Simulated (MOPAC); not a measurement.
# CHBClNO (SMILES O=C=NBCl) at PM6-DH2

Aim: the adiabatic ionisation energy of CHBClNO at PM6-DH2, from 2 runs. 

Program for the calculation: MOPAC 23.2.5.

## 1. The structure to begin with

CHBClNO: 6 atoms, total charge 0, spin state singlet. As SMILES, `O=C=NBCl`. All atoms were displaced at random from a relaxed shape. The run starts from this shape.

Bond lengths: O1–C2 1.167 Å, C2–N3 1.218 Å, N3–B4 1.395 Å, B4–Cl5 1.746 Å, B4–H6 1.188 Å. Angles: O1–C2–N3 175.2°, C2–N3–B4 150.0°, N3–B4–Cl5 121.2°, N3–B4–H6 120.5°, Cl5–B4–H6 118.3°.

## 2. A geometry optimisation at PM6-DH2

Input file calc.mop:

```
DISP EF GRADIENTS MULLIK GNORM=0.01 CYCLES=300 PM6-DH2 AUX(PRECISION=6) T=10M THREADS=1
CHBClNO

O     -0.586659 +1    -2.588532 +1    -0.050302 +1
C     -0.214619 +1    -1.493448 +1     0.105381 +1
N      0.244924 +1    -0.388591 +1     0.331850 +1
B      0.290340 +1     0.979521 +1     0.062552 +1
Cl    -0.678110 +1     1.684932 +1    -1.207412 +1
H      1.011610 +1     1.692238 +1     0.681490 +1
```

Run with:

```sh
$ mopac calc.mop
```

calc.out (excerpt; [...] marks lines left out):

```text
MOPAC v23.2.5
PM6-DH2 CALCULATION RESULTS
[...]
 *  GNORM      - EXIT WHEN GRADIENT NORM DROPS BELOW 0.010
[...]
           Empirical Formula: C H N O B Cl  =     6 atoms
      MOLECULAR POINT GROUP   :   Cs
[...]
 CYCLE:     1 TIME:   0.000 TIME LEFT: 10.00M  GRAD.:    38.675 HEAT: -68.73255
[...]
 CYCLE:    36 TIME:   0.000 TIME LEFT: 10.00M  GRAD.:     0.048 HEAT: -69.96142
[...]
     SCF FIELD WAS ACHIEVED
[...]
                              SUM =        -69.96142 KCAL/MOL = FINAL HEAT OF FORMATION
          TOTAL ENERGY            =       -918.28539 EV
          ELECTRONIC ENERGY       =      -2392.79157 EV
          CORE-CORE REPULSION     =       1474.50618 EV
          COSMO AREA              =        113.03 SQUARE ANGSTROMS
          COSMO VOLUME            =         96.62 CUBIC ANGSTROMS
          GRADIENT NORM           =          0.04781          =       0.01952 PER ATOM
          IONIZATION POTENTIAL    =         11.282154 EV
          HOMO LUMO ENERGIES (EV) =        -11.282 -0.845
          NO. OF FILLED LEVELS    =         13
          MOLECULAR WEIGHT        =         89.2880         POINT GROUP:  Cs
[...]
                             CARTESIAN COORDINATES
   1    O       -0.596033199    -2.574460490    -0.061391858
   2    C       -0.240749159    -1.465792201     0.061393306
   3    N        0.274244303    -0.389890982     0.372231073
   4    B        0.322049172     1.000379808     0.085059603
   5   Cl       -0.696466099     1.645316240    -1.217209549
   6    H        1.034882032     1.712194260     0.711385336
           Empirical Formula: C H N O B Cl  =     6 atoms
      MOLECULAR POINT GROUP   :   Cs
[...]
              NET ATOMIC CHARGES AND DIPOLE CONTRIBUTIONS
  ATOM NO.   TYPE          CHARGE      No. of ELECS.   s-Pop       p-Pop       d-Pop
    1          O          -0.296850        6.2969     1.84598     4.45087
    2          C           0.586231        3.4138     1.06615     2.34761
    3          N          -0.512697        5.5127     1.58597     3.92673
    4          B           0.343112        2.6569     1.03797     1.61892
    5         Cl          -0.215884        7.2159     1.99253     5.22048     0.00287
    6          H           0.096088        0.9039     0.90391
 DIPOLE           X         Y         Z       TOTAL
 POINT-CHG.     1.227     1.236     1.074     2.047
 HYBRID        -0.642    -0.772    -0.531     1.136
 SUM            0.585     0.464     0.544     0.924
[...]
 * JOB ENDED NORMALLY *
[...]
```

It took 0.14 s on 1 thread of Arm Neoverse V2, shared host.

Step by step:

| step | energy from the first frame kept (eV) | largest force (eV/Å) |
| --- | --- | --- |
| 0 | 0.0000 | 0.9614 |
| 2 | -0.0435 | 0.8828 |
| 4 | -0.0489 | 0.1616 |
| 6 | -0.0514 | 0.2976 |
| 8 | -0.0520 | 0.0624 |
| 10 | -0.0523 | 0.0356 |
| 12 | -0.0530 | 0.0657 |
| 14 | -0.0532 | 0.0196 |
| 16 | -0.0533 | 0.0091 |
| 18 | -0.0533 | 0.0054 |
| 20 | -0.0533 | 0.0047 |
| 22 | -0.0533 | 0.0055 |
| 24 | -0.0533 | 0.0030 |
| 26 | -0.0533 | 0.0012 |
| 28 | -0.0533 | 0.0009 |
| 30 | -0.0533 | 0.0006 |
| 32 | -0.0533 | 0.0006 |
| 34 | -0.0533 | 0.0005 |
| 35 | -0.0533 | 0.0013 |

After the run. Bond lengths: O1–C2 1.171 Å, C2–N3 1.233 Å, N3–B4 1.420 Å, B4–Cl5 1.775 Å, B4–H6 1.186 Å. Angles: O1–C2–N3 168.5°, C2–N3–B4 144.8°, N3–B4–Cl5 119.0°, N3–B4–H6 120.1°, Cl5–B4–H6 120.9°.

## 3. The doublet cation: a structure relaxation at PM6-DH2

Input file run.mop:

```
PM6-DH2 DOUBLET GNORM=0.05 CYCLES=300 CHARGE=1 UHF DISP THREADS=1 AUX(PRECISION=6)


O     -0.596033 1    -2.574460 1    -0.061392 1
C     -0.240749 1    -1.465792 1     0.061393 1
N      0.274244 1    -0.389891 1     0.372231 1
B      0.322049 1     1.000380 1     0.085060 1
Cl    -0.696466 1     1.645316 1    -1.217210 1
H      1.034882 1     1.712194 1     0.711385 1
```

Run with:

```sh
$ mopac run.mop
```

run.out (excerpt; [...] marks lines left out):

```text
MOPAC v23.2.5
PM6-DH2 CALCULATION RESULTS
[...]
 *  GNORM      - EXIT WHEN GRADIENT NORM DROPS BELOW 0.050
[...]
           Empirical Formula: C H N O B Cl  =     6 atoms
      MOLECULAR POINT GROUP   :   Cs
[...]
 CYCLE:     1 TIME:   0.016 TIME LEFT:  2.00D  GRAD.:   117.881 HEAT:  179.6457
[...]
 CYCLE:    52 TIME:   0.000 TIME LEFT:  2.00D  GRAD.:     0.046 HEAT:  165.7885
[...]
     SCF FIELD WAS ACHIEVED
[...]
                              SUM =        165.78851 KCAL/MOL = FINAL HEAT OF FORMATION
          TOTAL ENERGY            =       -908.06332 EV
          ELECTRONIC ENERGY       =      -2353.05989 EV
          CORE-CORE REPULSION     =       1444.99657 EV
          COSMO AREA              =        113.93 SQUARE ANGSTROMS
          COSMO VOLUME            =         95.08 CUBIC ANGSTROMS
          GRADIENT NORM           =          0.04560          =       0.01862 PER ATOM
          IONIZATION POTENTIAL    =         15.985394 EV
          ALPHA SOMO LUMO (EV)    =        -16.223 -6.208
          BETA  SOMO LUMO (EV)    =        -15.985 -9.140
          NO. OF ALPHA ELECTRONS  =         13
          NO. OF BETA  ELECTRONS  =         12
          MOLECULAR WEIGHT        =         89.2880         POINT GROUP:  Cs
[...]
              NET ATOMIC CHARGES AND DIPOLE CONTRIBUTIONS
  ATOM NO.   TYPE          CHARGE      No. of ELECS.   s-Pop       p-Pop       d-Pop
    1          O           0.017206        5.9828     1.85166     4.13113
    2          C           0.594496        3.4055     1.05040     2.35510
    3          N          -0.363037        5.3630     1.52104     3.84199
    4          B           0.366013        2.6340     0.97587     1.65812
    5         Cl           0.169509        6.8305     1.99151     4.83562     0.00336
    6          H           0.215812        0.7842     0.78419
 DIPOLE           X         Y         Z       TOTAL
 POINT-CHG.     1.717    -0.641     2.107     2.793
 HYBRID        -0.162    -0.623    -0.027     0.644
 SUM            1.555    -1.264     2.080     2.888
[...]
                    (S**2)  =    0.779876
[...]
 * JOB ENDED NORMALLY *
[...]
```

It took 0.24 s on 1 thread of Arm Neoverse V2, shared host.

The path in brief:

| step | energy from the first frame kept (eV) | largest force (eV/Å) |
| --- | --- | --- |
| 0 | 0.0000 | 3.8237 |
| 3 | -0.2863 | 1.4695 |
| 6 | -0.3434 | 0.3762 |
| 9 | -0.3715 | 0.2922 |
| 12 | -0.4539 | 0.4459 |
| 15 | -0.5616 | 1.0381 |
| 18 | -0.5918 | 0.2965 |
| 21 | -0.5987 | 0.1160 |
| 24 | -0.6006 | 0.0715 |
| 27 | -0.6006 | 0.1299 |
| 30 | -0.6008 | 0.0107 |
| 33 | -0.6008 | 0.0125 |
| 36 | -0.6009 | 0.0235 |
| 39 | -0.6007 | 0.0413 |
| 42 | -0.6009 | 0.0059 |
| 45 | -0.6009 | 0.0218 |
| 48 | -0.6009 | 0.0052 |
| 51 | -0.6009 | 0.0013 |

After the run. Bond lengths: O1–C2 1.154 Å, C2–N3 1.258 Å, N3–B4 1.366 Å, B4–Cl5 1.675 Å, B4–H6 1.265 Å. Angles: O1–C2–N3 176.4°, C2–N3–B4 165.2°, N3–B4–Cl5 135.9°, N3–B4–H6 104.6°, Cl5–B4–H6 119.5°.

## 4. Summary of results

Level: PM6-DH2.

| quantity | value |
| --- | --- |
| run 1, PM6-DH2: total energy at the end | -33.74637 Eh |
| run 1, PM6-DH2: dipole moment | 0.92 D |
| run 1, PM6-DH2: HOMO energy | -11.28 eV |
| run 1, PM6-DH2: LUMO energy | -0.84 eV |
| run 1, PM6-DH2: HOMO–LUMO gap | 10.44 eV |
| run 1, PM6-DH2: dispersion energy | -1.55 kJ/mol |
| run 1, PM6-DH2: heat of formation | -70.0 kcal/mol |
| doublet cation: total energy at the end | -33.37071 Eh |
| doublet cation: HOMO energy (over α and β) | -15.98 eV |
| doublet cation: LUMO energy (over α and β) | -9.14 eV |
| doublet cation: dispersion energy | -1.45 kJ/mol |
| doublet cation: heat of formation | 165.8 kcal/mol |
| doublet cation: ⟨S²⟩ | 0.780 |
| adiabatic ionisation energy (to the doublet cation, no zero-point term) | 10.223 eV |

The adiabatic ionisation energy (to the doublet cation, no zero-point term) is 10.22 eV (236 kcal/mol). The optimisation (run 1, PM6-DH2) took 35 steps and changed the energy by -0.053 eV. The optimisation (doublet cation) took 51 steps and changed the energy by -0.601 eV.
